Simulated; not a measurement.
# Sn2Ru: one candidate structure, part 3 of 3

Aim: relax Sn2Ru from this start, rutile type (P4_2/mnm, No. 136), and see where it ends.

DFT r2SCAN, scalar-relativistic, plane waves, PAW. The steps go on from the part before.

### 4 The relaxation

input.yaml

```yaml
crystal:
  lattice:
    - [6.5623729875, 0.0, 0.0]
    - [0.0, 6.5623729875, 0.0]
    - [0.0, 0.0, 3.3077735537]
  atoms:
    - { symbol: Sn, position: [0.2802166342, 0.2802166342, 0.0] }
    - { symbol: Sn, position: [0.2197833658, 0.7802166342, 0.5] }
    - { symbol: Sn, position: [0.7197833658, 0.7197833658, 0.0] }
    - { symbol: Sn, position: [0.7802166342, 0.2197833658, 0.5] }
    - { symbol: Ru, position: [0.0, 0.0, 0.0] }
    - { symbol: Ru, position: [0.5, 0.5, 0.5] }
basis:
  ecutwfc: 500
kpoints:
  mp_grid: { grid: [6, 6, 12] }
hamiltonian:
  xc: r2scan
scf:
  occupations: { method: gaussian, width: 0.1 }
output:
  forces: true
  stress: true
  eigenvalues: true
relax:
  adjacent_minimum: "off"
  f_tol: 0.01
  max_steps: 80
  cell: { stress_tol: 0.05 }
```

Launch:

```console
$ dft run input.yaml --threads 1 --pin off --max-ram 2560MiB --backend cpu --events-out ev --progress --plain --runs-dir out
```

Standard output:

```text
Warning: RAYON_NUM_THREADS=1 ignored (pool sized by the plan → 1); use --threads N
Engine: dft, x86_64-unknown-linux-gnu
Pseudopotentials: kind: paw
Pseudopotential: Sn, paw, valence charge 14, recommended cutoff 500 eV (meta_gga), Sn.paw
Pseudopotential: Ru, paw, valence charge 16, recommended cutoff 500 eV (meta_gga), Ru.paw
Functional definition: r2SCAN
  parameter k0 = 0.174
  parameter k1 = 0.065
  parameter a1 = 4.9479
  exchange = r2scan_x(k0 = k0, k1 = k1, a1 = a1)
  correlation = r2scan_c
Crystal: 6 atoms, lattice volume = 142.448 Å³
Basis set: ecut = 500 eV, 3577 PW (Γ), exchange–correlation on 192×192×100 points (64 copies of the dense FFT grid, shifted against one another)
Bands: 53, of which v1, the nominal top of the filled ones, is band 44 counted from 1 (43 counted from 0)
Symmetry: 16 space group operations
Space group: P42/mnm (ITA 136), of the structure as read, at distance tolerance 5.2e-5 Å
k-points: 70 of 432
Non-local potential: Sn, projectors of the file, l = 0: 2, l = 1: 2, l = 2: 2, l = 3: 2
Non-local potential: Ru, projectors of the file, l = 0: 3, l = 1: 2, l = 2: 2, l = 3: 1
PAW form: soft (Blöchl's): semilocal exchange-correlation on the pseudo side does not see the compensation charge
PAW frozen core: Sn, regenerated for the run's functional (the file was generated under x = pbe(κ = 0.804, μ = 0.2195149727645171), c = pbe(β = 0.06672455060314922))
PAW frozen core: Ru, regenerated for the run's functional (the file was generated under x = pbe(κ = 0.804, μ = 0.2195149727645171), c = pbe(β = 0.06672455060314922))
PAW one-centre angular grid: Sn, 590 points (default); XC on 249 of its mesh's 2787 points in the sphere
PAW one-centre angular grid: Ru, 590 points (default); XC on 160 Gauss nodes
Initial density: superposition of atomic densities (neutral atoms: chi_scale 0, normalization atom), corrected by the library's trained network
Initial wavefunctions: pseudopotential atomic-orbital guess
Functional: x = r2scan, c = r2scan; τ floored in thin density (d = 2e-4 eV/Å³)
SCF iter   1: F=—  HF=-35936.378573 eV  |F-HF|=—  |Δ(HF+E_count)|=         —  Δρ=8.38e-3  dr2=8.04e-2  dr2_τ=3.87e-2  ethr=1.77e-3  ⟨swp⟩=7.2  Hψ=14108  notcnv=0  defer=6
preconditioner: auto → LDOS  [metal: Δε(μ)=0.032 eV  Ē_g=16.855 eV  σ=0.100 eV  W_gap=0.18  n_scr=38 (ndim 8)  ℏωp=26.4 eV  f_vac=0.023  D(μ)=0.74/eV (n_scr^D=4)  β→1.0]
SCF iter   2: F=—  HF=-35936.417383 eV  |F-HF|=—  |Δ(HF+E_count)|=   3.88e-2  Δρ=5.97e-3  dr2=5.76e-2  dr2_τ=4.24e-3  ethr=9.13e-5  ⟨swp⟩=2.0  Hψ=7847  notcnv=0  defer=133
SCF iter   3: F=—  HF=-35936.402922 eV  |F-HF|=—  |Δ(HF+E_count)|=   1.45e-2  Δρ=2.63e-3  dr2=1.65e-2  dr2_τ=1.51e-3  ethr=6.55e-5  ⟨swp⟩=2.0  Hψ=6990  notcnv=0  defer=133
SCF iter   4: F=—  HF=-35936.400925 eV  |F-HF|=—  |Δ(HF+E_count)|=   2.00e-3  Δρ=5.49e-4  dr2=2.67e-4  dr2_τ=2.28e-5  ethr=1.88e-5  ⟨swp⟩=2.0  Hψ=4203  notcnv=0  defer=133
SCF iter   5: F=—  HF=-35936.401037 eV  |F-HF|=—  |Δ(HF+E_count)|=   1.13e-4  Δρ=1.57e-4  dr2=4.29e-5  dr2_τ=2.46e-6  ethr=3.03e-7  ⟨swp⟩=2.0  Hψ=6632  notcnv=0  defer=133
SCF iter   6: F=—  HF=-35936.401034 eV  |F-HF|=—  |Δ(HF+E_count)|=   3.66e-6  Δρ=2.13e-5  dr2=2.78e-7  dr2_τ=5.53e-8  ethr=4.88e-8  ⟨swp⟩=2.0  Hψ=5861  notcnv=0  defer=133
SCF iter   7: F=-35936.401034 eV  HF=-35936.401034 eV  |F-HF|=2.34e-8  |Δ(HF+E_count)|=   1.57e-7  Δρ=5.39e-6  dr2=2.20e-8  dr2_τ=1.85e-9  ethr=1.14e-10  ⟨swp⟩=10.7  Hψ=17712  notcnv=0
SCF 1 converged in 7 iterations: F = -35936.401034 eV  dr2 = 2.20e-8
relax step   1: F+E_penalty+E_count = -35936.40103388 eV  Δ(F+E_penalty+E_count) = +0.000e0 eV  max|allowed force component| = 3.234e-3 eV/Å  Δτ_max = 0.0000 Å  P = +0.312 GPa  Ω = 142.448 Å³  (7 SCF iters, dr2 threshold 1.00e-7 eV, accepted)
Crystal: 6 atoms, lattice volume = 143.328 Å³
Basis set: ecut = 500 eV, 3589 PW (Γ), exchange–correlation on 192×192×100 points (64 copies of the dense FFT grid, shifted against one another)
Initial density: handed on by an earlier stage of this run
Initial wavefunctions: those handed on with the density
iter 1 solved again at ethr=1.63e-7 eV; its pass at ethr=3.10e-3 eV (dr2=1.44e-4 eV) is discarded
SCF iter   1: F=—  HF=-35936.396529 eV  |F-HF|=—  |Δ(HF+E_count)|=         —  Δρ=4.50e-4  dr2=2.18e-4  dr2_τ=2.87e-3  ethr=1.63e-7  ⟨swp⟩=3.0  Hψ=19288  notcnv=0
preconditioner: auto → LDOS  [metal: Δε(μ)=0.068 eV  Ē_g=16.757 eV  σ=0.100 eV  W_gap=0.36  n_scr=38 (ndim 8)  ℏωp=26.3 eV  f_vac=0.038  D(μ)=0.80/eV (n_scr^D=4)  β→1.0]
SCF iter   2: F=—  HF=-35936.400775 eV  |F-HF|=—  |Δ(HF+E_count)|=   4.25e-3  Δρ=5.82e-4  dr2=7.21e-4  dr2_τ=5.13e-5  ethr=1.63e-7  ⟨swp⟩=2.9  Hψ=7099  notcnv=0  recentre
SCF iter   3: F=—  HF=-35936.400668 eV  |F-HF|=—  |Δ(HF+E_count)|=   1.07e-4  Δρ=1.78e-4  dr2=4.85e-5  dr2_τ=3.66e-6  ethr=1.63e-7  ⟨swp⟩=2.5  Hψ=6844  notcnv=0
SCF iter   4: F=—  HF=-35936.400673 eV  |F-HF|=—  |Δ(HF+E_count)|=   5.31e-6  Δρ=3.33e-5  dr2=1.05e-6  dr2_τ=1.66e-7  ethr=5.51e-8  ⟨swp⟩=2.0  Hψ=4502  notcnv=0
SCF iter   5: F=-35936.400674 eV  HF=-35936.400674 eV  |F-HF|=8.17e-8  |Δ(HF+E_count)|=   6.79e-7  Δρ=7.65e-6  dr2=1.14e-7  dr2_τ=8.15e-9  ethr=4.48e-10  ⟨swp⟩=7.2  Hψ=16808  notcnv=0
SCF 2 converged in 5 iterations: F = -35936.400674 eV  dr2 = 1.14e-7
relax step   2: F+E_penalty+E_count = -35936.40067408 eV  Δ(F+E_penalty+E_count) = +3.598e-4 eV  max|allowed force component| = 8.743e-3 eV/Å  Δτ_max = 0.0013 Å  P = -0.383 GPa  Ω = 143.328 Å³  energy of the carried Pulay correction = -1.632e-4 eV  (5 SCF iters, dr2 threshold 3.94e-7 eV, rejected (line search))
Crystal: 6 atoms, lattice volume = 142.823 Å³
iter 1 solved again at ethr=5.34e-8 eV; its pass at ethr=3.10e-3 eV (dr2=4.70e-5 eV) is discarded
SCF iter   1: F=—  HF=-35936.400250 eV  |F-HF|=—  |Δ(HF+E_count)|=         —  Δρ=2.15e-4  dr2=5.33e-5  dr2_τ=8.40e-4  ethr=5.34e-8  ⟨swp⟩=3.0  Hψ=16997  notcnv=0
preconditioner: auto → LDOS  [metal: Δε(μ)=0.064 eV  Ē_g=16.774 eV  σ=0.100 eV  W_gap=0.33  n_scr=38 (ndim 8)  ℏωp=26.4 eV  f_vac=0.037  D(μ)=0.82/eV (n_scr^D=4)  β→1.0]
SCF iter   2: F=—  HF=-35936.401516 eV  |F-HF|=—  |Δ(HF+E_count)|=   1.27e-3  Δρ=2.96e-4  dr2=1.83e-4  dr2_τ=1.30e-5  ethr=5.34e-8  ⟨swp⟩=2.9  Hψ=6987  notcnv=0  recentre
SCF iter   3: F=—  HF=-35936.401489 eV  |F-HF|=—  |Δ(HF+E_count)|=   2.61e-5  Δρ=8.74e-5  dr2=1.17e-5  dr2_τ=8.98e-7  ethr=5.34e-8  ⟨swp⟩=2.2  Hψ=6813  notcnv=0
SCF iter   4: F=—  HF=-35936.401488 eV  |F-HF|=—  |Δ(HF+E_count)|=   1.74e-6  Δρ=2.03e-5  dr2=7.70e-7  dr2_τ=5.31e-8  ethr=1.32e-8  ⟨swp⟩=2.0  Hψ=4537  notcnv=0
SCF iter   5: F=—  HF=-35936.401489 eV  |F-HF|=—  |Δ(HF+E_count)|=   1.28e-6  Δρ=3.39e-6  dr2=1.78e-8  dr2_τ=1.68e-9  ethr=8.75e-10  ⟨swp⟩=3.0  Hψ=7063  notcnv=0
SCF iter   6: F=—  HF=-35936.401489 eV  |F-HF|=—  |Δ(HF+E_count)|=  3.42e-10  Δρ=9.48e-7  dr2=1.20e-9  dr2_τ=1.20e-10  ethr=2.03e-11  ⟨swp⟩=2.0  Hψ=6438  notcnv=0
SCF iter   7: F=-35936.401489 eV  HF=-35936.401489 eV  |F-HF|=1.46e-11  |Δ(HF+E_count)|=  6.69e-10  Δρ=2.07e-7  dr2=3.19e-11  dr2_τ=2.44e-12  ethr=1.00e-12  ⟨swp⟩=3.9  Hψ=16082  notcnv=0
SCF 3 converged in 7 iterations: F = -35936.401489 eV  dr2 = 3.19e-11
relax step   3: F+E_penalty+E_count = -35936.40148896 eV  Δ(F+E_penalty+E_count) = -4.551e-4 eV  max|allowed force component| = 1.110e-3 eV/Å  Δτ_max = 0.0007 Å  P = +0.008 GPa  Ω = 142.823 Å³  energy of the carried Pulay correction = -6.955e-5 eV  (7 SCF iters, accepted)
Initial wavefunctions: pseudopotential atomic-orbital guess (no wavefunctions were taken with the density)
iter 1 solved again at ethr=2.41e-8 eV; its pass at ethr=3.10e-3 eV (dr2=2.12e-5 eV) is discarded
SCF iter   1: F=—  HF=-35936.401531 eV  |F-HF|=—  |Δ(HF+E_count)|=         —  Δρ=3.92e-5  dr2=4.26e-8  dr2_τ=4.78e-8  ethr=2.41e-8  ⟨swp⟩=4.0  Hψ=25742  notcnv=0
preconditioner: auto → LDOS  [metal: Δε(μ)=0.063 eV  Ē_g=16.774 eV  σ=0.100 eV  W_gap=0.33  n_scr=38 (ndim 8)  ℏωp=26.4 eV  f_vac=0.037  D(μ)=0.81/eV (n_scr^D=4)  β→1.0]
SCF iter   2: F=—  HF=-35936.401558 eV  |F-HF|=—  |Δ(HF+E_count)|=   2.71e-5  Δρ=1.42e-6  dr2=2.50e-9  dr2_τ=2.59e-10  ethr=4.85e-11  ⟨swp⟩=2.4  Hψ=6522  notcnv=0
SCF iter   3: F=—  HF=-35936.401558 eV  |F-HF|=—  |Δ(HF+E_count)|=  6.91e-10  Δρ=1.76e-6  dr2=7.38e-9  dr2_τ=6.11e-10  ethr=2.84e-12  ⟨swp⟩=2.2  Hψ=6827  notcnv=0
SCF iter   4: F=—  HF=-35936.401558 eV  |F-HF|=—  |Δ(HF+E_count)|=  9.46e-10  Δρ=3.80e-7  dr2=3.33e-10  dr2_τ=2.35e-11  ethr=2.84e-12  ⟨swp⟩=2.0  Hψ=6651  notcnv=0
SCF iter   5: F=-35936.401558 eV  HF=-35936.401558 eV  |F-HF|=2.18e-11  |Δ(HF+E_count)|=  8.73e-11  Δρ=3.50e-8  dr2=1.37e-12  dr2_τ=9.93e-14  ethr=1.00e-12  ⟨swp⟩=4.9  Hψ=13239  notcnv=0
SCF 4 converged in 5 iterations: F = -35936.401558 eV  dr2 = 1.37e-12
relax step   4: F+E_penalty+E_count = -35936.40155767 eV  Δ(F+E_penalty+E_count) = -6.871e-5 eV  max|allowed force component| = 1.107e-3 eV/Å  Δτ_max = 0.0000 Å  P = +0.008 GPa  Ω = 142.823 Å³  stress off target by 2.27e-2 GPa  SCF on the basis re-selected at this cell (its energy is not comparable with the rows above)  (5 SCF iters)
basis re-selected at this cell: Δ(F+E_penalty+E_count) = -6.871e-5 eV, ΔP = +0.000 GPa vs the last step (what re-selecting the basis moved, of the pressure what is left beyond the Pulay correction that the steps carried, after the strain that the cell walked since its last selection, with what the two solves' SCF thresholds leave and, on support functions, any second-order correction that the steps lacked; it is no measure of the basis error at this ecutwfc). This SCF's stress stands 2.27e-2 GPa from its target on what of the cell is left free (relax.cell.stress_tol is 5.00e-2 GPa) and its largest allowed force component is 1.11e-3 eV/Å (relax.f_tol is 1.00e-2 eV/Å): within both
SCF converged after 5 iterations
Free energy (F): -35936.401558 eV
Harris-Foulkes:  -35936.401558 eV  (|F-HF|=2.18e-11)
Internal energy: -35936.397489 eV  (E = F + TS)
E sigma→0 (E₀):  -35936.399523 eV
Entropy (-TS):   -0.004069 eV (-0.678 meV/atom)
Fermi energy:    12.418996 eV
--- Per-component energies (eV) ---
  E_band       = -750.384862
  E_kinetic    = 1779.326677
  E_local      = -7966.234525  (includes V_loc(G=0)·N_el)
  E_nonlocal   = 559.086057
  E_hartree    = 3843.579552
  E_xc         = -1866.422986
  E_vxc        = -951.116497  (∫ρ·V_xc dr)
  E_paw        = -23601.974996  (= ΣΔE_a)
  E_vpaw       = -1922.870266  (= ΣTr[D̂ρ^β])
  E_aug_tail   = 0.000209  (compensation charges beyond the density's cutoff)
  E_vtau       = 64.264493  (kinetic-family band-sum trace: ∫τ·v_τ [+ j·A + Jᵃ·Aᵃ] dr)
  E_ewald      = -8686.076844
  E_core_change = 2.319368  (= ΣΔE_core)
  E_smearing   = -0.004069  (= −TS)
  E_closure    = 0.000000  (closes the sum)
  Σ components = -35936.401558   (vs F -35936.401558, Δ=0.00e0)
--- Forces (eV/Å), atoms counted from 1 ---
  atom   1  Sn     0.00110719     0.00110719     0.00000000
  atom   2  Sn    -0.00110719     0.00110719     0.00000000
  atom   3  Sn    -0.00110719    -0.00110719     0.00000000
  atom   4  Sn     0.00110719    -0.00110719     0.00000000
  atom   5  Ru     0.00000000    -0.00000000     0.00000000
  atom   6  Ru     0.00000000     0.00000000     0.00000000
  max |Σ_I F_I| component: 5.85e-18 eV/Å
--- Stress (GPa, compression-positive) ---
        0.000654       0.000000       0.000000
        0.000000       0.000654       0.000000
        0.000000       0.000000       0.022718
  P = ⅓ Tr σ = 0.0080 GPa (0.080 kbar)
--- Band table (eV; the first three rows and the last of 70) ---
  k-point 0: bands = ["-62.2374", "-62.2370", "-31.5637", "-31.5637", "-31.5019", "-31.5019", "-31.4400", "-31.4389", "-9.9816", "-9.9793", "-9.9639", "-9.9639", "-9.8742", "-9.8530", "-9.8530", "-9.8523", "-9.8220", "-9.7929", "-9.7919", "-9.7919", "-9.7855", "-9.7459", "-9.7459", "-9.7302", "-9.7166", "-9.7166", "-9.7144", "-9.6675", "1.4938", "4.2700", "4.2700", "4.8039", "6.8283", "7.2423", "8.5643", "9.8951", "9.8951", "9.9330", "9.9904", "10.3139", "10.3139", "10.3322", "11.1694", "11.1694", "12.4744", "13.5139", "15.2992", "15.9506", "16.0771", "16.0771", "17.8163", "19.7764", "20.1295"]
  k-point 1: bands = ["-62.2371", "-62.2367", "-31.5632", "-31.5632", "-31.5015", "-31.5015", "-31.4450", "-31.4439", "-9.9726", "-9.9721", "-9.9563", "-9.9563", "-9.8783", "-9.8568", "-9.8568", "-9.8490", "-9.8275", "-9.7918", "-9.7918", "-9.7859", "-9.7805", "-9.7428", "-9.7428", "-9.7316", "-9.7192", "-9.7170", "-9.7170", "-9.6745", "1.6020", "4.3354", "4.3354", "4.9018", "6.9396", "7.3382", "8.6388", "9.5992", "9.5992", "9.9629", "9.9801", "10.3490", "10.6176", "10.6176", "11.1222", "11.1222", "12.4830", "13.4744", "15.2638", "15.3590", "16.1722", "16.1722", "17.6454", "18.9018", "18.9018"]
  k-point 2: bands = ["-62.2363", "-62.2360", "-31.5619", "-31.5619", "-31.5003", "-31.5003", "-31.4584", "-31.4574", "-9.9538", "-9.9498", "-9.9374", "-9.9374", "-9.8883", "-9.8671", "-9.8671", "-9.8426", "-9.8405", "-9.7915", "-9.7915", "-9.7653", "-9.7647", "-9.7359", "-9.7347", "-9.7347", "-9.7320", "-9.7156", "-9.7156", "-9.6934", "1.9249", "4.5261", "4.5261", "5.1828", "7.2687", "7.6203", "8.8348", "9.2059", "9.2059", "9.8716", "10.0421", "10.3908", "10.8248", "10.8248", "11.2120", "11.2120", "12.5089", "13.1873", "14.2527", "15.5384", "16.1253", "16.1253", "17.0347", "17.3910", "17.5914"]
  k-point 69: bands = ["-62.2330", "-62.2330", "-31.5566", "-31.5566", "-31.5130", "-31.5130", "-31.4955", "-31.4955", "-9.9306", "-9.9306", "-9.9256", "-9.9256", "-9.8887", "-9.8887", "-9.8801", "-9.8801", "-9.8199", "-9.8199", "-9.7826", "-9.7826", "-9.7644", "-9.7644", "-9.7107", "-9.7107", "-9.6585", "-9.6585", "-9.6377", "-9.6377", "5.3954", "5.3954", "5.7598", "5.7598", "7.5914", "7.5914", "7.9045", "7.9045", "9.7983", "9.7983", "10.1069", "10.1069", "10.2114", "10.2114", "11.1120", "11.1120", "12.7876", "12.7876", "14.9223", "14.9223", "15.0218", "15.0218", "16.5070", "16.5070", "17.1795"]
--- Relaxed structure (3 steps of the walk, 2 accepted, 1 SCFs on fresh bases) ---
  F+E_penalty+E_count = -35936.40155767 eV   max|allowed force component| = 1.107e-3 eV/Å   (the final SCF, on the basis selected at the relaxed cell)
  cell:  # Å, volume = 142.8228 Å³
    - [6.572814459254357, 0.0, 0.0]
    - [0.0, 6.572814459254357, 0.0]
    - [0.0, 0.0, 3.30593931781717]
  atoms:
    - { symbol: Sn, position: [0.28014433956842555, 0.28014433956842555, 0.0] }
    - { symbol: Sn, position: [0.21985566043157442, 0.7801443395684254, 0.5] }
    - { symbol: Sn, position: [0.7198556604315745, 0.7198556604315745, 0.0] }
    - { symbol: Sn, position: [0.7801443395684254, 0.21985566043157442, 0.5] }
    - { symbol: Ru, position: [6.883956551430221e-21, 2.7535826205720835e-21, 0.0] }
    - { symbol: Ru, position: [0.5, 0.5, 0.5] }
```

Run time: 8.7 min. Hardware: 1 thread of an x86-64 CPU, shared host; peak memory 0.96 GiB.

Relaxation path:

```
step  energy from step 1 (eV/cell)  largest force component (eV/Å)  pressure (GPa)  volume (Å³)
   1                        0.0000                          0.0032            0.31       142.45
   2                        0.0004                          0.0087           -0.38       143.33
   3                       -0.0005                          0.0011            0.01       142.82
   4                       -0.0005                          0.0011            0.01       142.82
```

Step 1 is the start. Step 4 repeats the geometry before it on a plane-wave basis chosen anew for that cell, so its energy need not be comparable with the rows above. Step 2 was tried and not accepted.

|  | before | after | change |
| --- | --- | --- | --- |
| a (Å) | 6.562 | 6.573 | +0.2 % |
| b (Å) | 6.562 | 6.573 | +0.2 % |
| c (Å) | 3.308 | 3.306 | -0.1 % |
| volume (Å³/atom) | 23.74 | 23.80 | +0.3 % |
| shortest distance (Å) | 2.601 | 2.604 | +0.1 % |
| space group (0.01 Å) | P4_2/mnm | P4_2/mnm | same |

Forces and stress were held to the start's 16 operations: a distortion of lower symmetry was not tested.

### 5 Variant: mp_grid.shift [0.5, 0.5, 0.5], chi_scale 0.0

input.yaml

```yaml
crystal:
  lattice:
    - [6.5728144593, 0.0, 0.0]
    - [0.0, 6.5728144593, 0.0]
    - [0.0, 0.0, 3.3059393178]
  atoms:
    - { symbol: Sn, position: [0.2801443396, 0.2801443396, 0.0] }
    - { symbol: Sn, position: [0.2198556604, 0.7801443396, 0.5] }
    - { symbol: Sn, position: [0.7198556604, 0.7198556604, 0.0] }
    - { symbol: Sn, position: [0.7801443396, 0.2198556604, 0.5] }
    - { symbol: Ru, position: [0.0, 0.0, 0.0] }
    - { symbol: Ru, position: [0.5, 0.5, 0.5] }
basis:
  ecutwfc: 500
kpoints:
  mp_grid: { grid: [6, 6, 12], shift: [0.5, 0.5, 0.5] }
hamiltonian:
  xc: r2scan
scf:
  occupations: { method: gaussian, width: 0.1 }
  initial_density: { chi_scale: 0.0 }
output:
  forces: true
  eigenvalues: true
  stress: true
```

Launch:

```console
$ dft run input.yaml --threads 1 --pin off --max-ram 2560MiB --backend cpu --events-out ev --progress --plain --runs-dir out
```

Standard output, shortened:

```text
Warning: RAYON_NUM_THREADS=1 ignored (pool sized by the plan → 1); use --threads N
[...]
Pseudopotentials: kind: paw
Pseudopotential: Sn, paw, valence charge 14, recommended cutoff 500 eV (meta_gga), Sn.paw
Pseudopotential: Ru, paw, valence charge 16, recommended cutoff 500 eV (meta_gga), Ru.paw
Functional definition: r2SCAN
[...]
Crystal: 6 atoms, lattice volume = 142.823 Å³
[...]
  atom   3  Sn    -0.00115452    -0.00115452     0.00000000
  atom   4  Sn     0.00115452    -0.00115452     0.00000000
  atom   5  Ru     0.00000000    -0.00000000     0.00000000
  atom   6  Ru     0.00000000     0.00000000     0.00000000
[...]
--- Stress (GPa, compression-positive) ---
       -0.024635       0.000000       0.000000
        0.000000      -0.024635       0.000000
        0.000000       0.000000       0.080265
  P = ⅓ Tr σ = 0.0103 GPa (0.103 kbar)
--- Band table (eV; the first three rows and the last of 36) ---
[...]
```

Wall time 80 s (1 thread of an x86-64 CPU, shared host); peak memory 0.77 GiB.

```
    run     ending  energy change  pressure (GPa)  gap (eV)  force (eV/Å)  cycles     time
 step 4  converged              0             0.0      0.00          0.00       -  8.7 min
variant  converged   0.0 meV/atom             0.0      0.00          0.00      10     80 s
```

Changing the k-point mesh and start hardly moves the energy: 0.0 meV/atom.

### 6 Results

The summary covers parts 1 to 3. Changes of volume or cell count from the first structure of part 1.

Formation energies count from the elements, computed with the same settings in runs not shown here.

| quantity | value |
| --- | --- |
| cell | a = 6.573 Å, b = 6.573 Å, c = 3.306 Å, α = 90.00°, β = 90.00°, γ = 90.00° |
| space group | P4_2/mnm (No. 136) |
| volume | 23.80 Å³/atom |
| gap on the mesh | none (metal) |
| formation energy from the elements | -0.071 eV/atom |

What this shows: The space group stayed P4_2/mnm, and from the first guess the volume went from 19.99 to 23.80 Å³/atom. With -0.07 eV/atom it lies under the elements, which doesn't yet make it stable against other compounds of them.
